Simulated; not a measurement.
# SrEuPb2Br4Cl4: the cost of one run

All numbers below are computed with an electronic-structure code (DFT PBE+U (U_eff = 6 eV on Eu 4f), scalar-relativistic, plane waves, PAW).

1 further run of the same task is left out (set aside as unsound or not needed). Runs told in other sessions of the task aren't counted.

## 1. Starting point

The cell holds 24 atoms (Br8Cl8Eu2Pb4Sr2): a = 9.193 Å, b = 9.193 Å, c = 9.396 Å, α = 90.00°, β = 90.00°, γ = 119.45°.

The coordinates of this cell stand in the input of its own run.

The host was relaxed before at PBE+U (U_eff = 6 eV on Eu 4f): a = 7.916 Å, b = 4.611 Å, c = 9.168 Å, α = 90.00°, β = 90.00°, γ = 90.00° (conventional cell), 27.886 Å³/atom.

Earlier runs gave the end members, each relaxed in this structure and run in this supercell:

| all sites taken by | free energy (eV) | volume (Å³/atom) | gap on the mesh (eV) |
| --- | --- | --- | --- |
| Eu | -101085.775 | 27.886 | 3.67 |
| Pb | -126177.621 | 29.545 | 3.44 |
| Sr | -59310.922 | 28.277 | 4.68 |

## 2. 2 Eu, 4 Pb, 2 Sr, cell and atoms relaxed

input.yaml

```yaml
crystal:
  lattice:
    - [7.9388315946, -4.6348250206, 0.0]
    - [-7.9388315946, -4.6348250206, 0.0]
    - [0.0, 0.0, -9.3961993388]
  atoms:
    - { symbol: Br, position: [0.6116570755, 0.1388258901, 0.8329671577] }
    - { symbol: Br, position: [0.1120812696, 0.639450405, 0.8329555186] }
    - { symbol: Br, position: [0.3885010229, 0.8625588096, 0.1687448902] }
    - { symbol: Br, position: [0.8867973717, 0.3608509537, 0.1678903521] }
    - { symbol: Br, position: [0.1377105764, 0.1097105375, 0.3384629431] }
    - { symbol: Br, position: [0.6414669538, 0.6124234059, 0.3280599973] }
    - { symbol: Br, position: [0.8637968895, 0.8912338342, 0.6678792756] }
    - { symbol: Br, position: [0.3613239183, 0.3918509788, 0.6669760533] }
    - { symbol: Cl, position: [0.8032137266, 0.946045066, 0.0677455695] }
    - { symbol: Cl, position: [0.299712875, 0.4470625699, 0.0699258737] }
    - { symbol: Cl, position: [0.1971549029, 0.0548553745, 0.9259727843] }
    - { symbol: Cl, position: [0.6998458706, 0.5573358339, 0.9320774866] }
    - { symbol: Cl, position: [0.4486463291, 0.8049157921, 0.5660372149] }
    - { symbol: Cl, position: [0.9468086848, 0.3028102322, 0.5664552302] }
    - { symbol: Cl, position: [0.5560007458, 0.1968117199, 0.4286142341] }
    - { symbol: Cl, position: [0.0507997287, 0.6950066383, 0.4296743747] }
    - { symbol: Pb, position: [0.7450263584, 0.0076570754, 0.3789718866] }
    - { symbol: Eu, position: [0.2409999752, 0.510875449, 0.3763278671], spin: 7.0 }
    - { symbol: Sr, position: [0.2631545319, 0.991051069, 0.6191696024] }
    - { symbol: Sr, position: [0.7607149441, 0.4891369545, 0.6200667024] }
    - { symbol: Pb, position: [0.5073224884, 0.7419966419, 0.8780649077] }
    - { symbol: Pb, position: [0.0134452931, 0.2417393509, 0.8782411371] }
    - { symbol: Eu, position: [0.4907771417, 0.2558823723, 0.1224362695], spin: 7.0 }
    - { symbol: Pb, position: [0.9932287971, 0.7568124847, 0.1244468291] }
basis:
  ecutwfc: 420
kpoints:
  mp_grid: { grid: [2, 2, 2] }
hamiltonian:
  xc: pbe
  hubbard: { sites: [{ species: Eu, l: f, u_eff: 6.0 }] }
scf:
  occupations: { method: gaussian, width: 0.02 }
  lower_state_search: "off"
output:
  forces: true
  stress: true
  eigenvalues: true
  populations: true
  hubbard: { sites: [{ species: Eu, l: f }] }
magnetization:
  spin_polarized: true
relax:
  adjacent_minimum: "off"
  f_tol: 0.03
  max_steps: 45
  cell: { stress_tol: 0.2 }
```

Started as:

```console
> dft run input.yaml --threads 8 --pin off --max-ram 14336MiB --backend cpu --events-out ev --progress --plain --runs-dir out
```

**Question.** How long does this run take on 8 threads of Arm Neoverse V1, shared host, and how much memory does it need?

About 3.2 min, with a peak of 4.3 GiB.
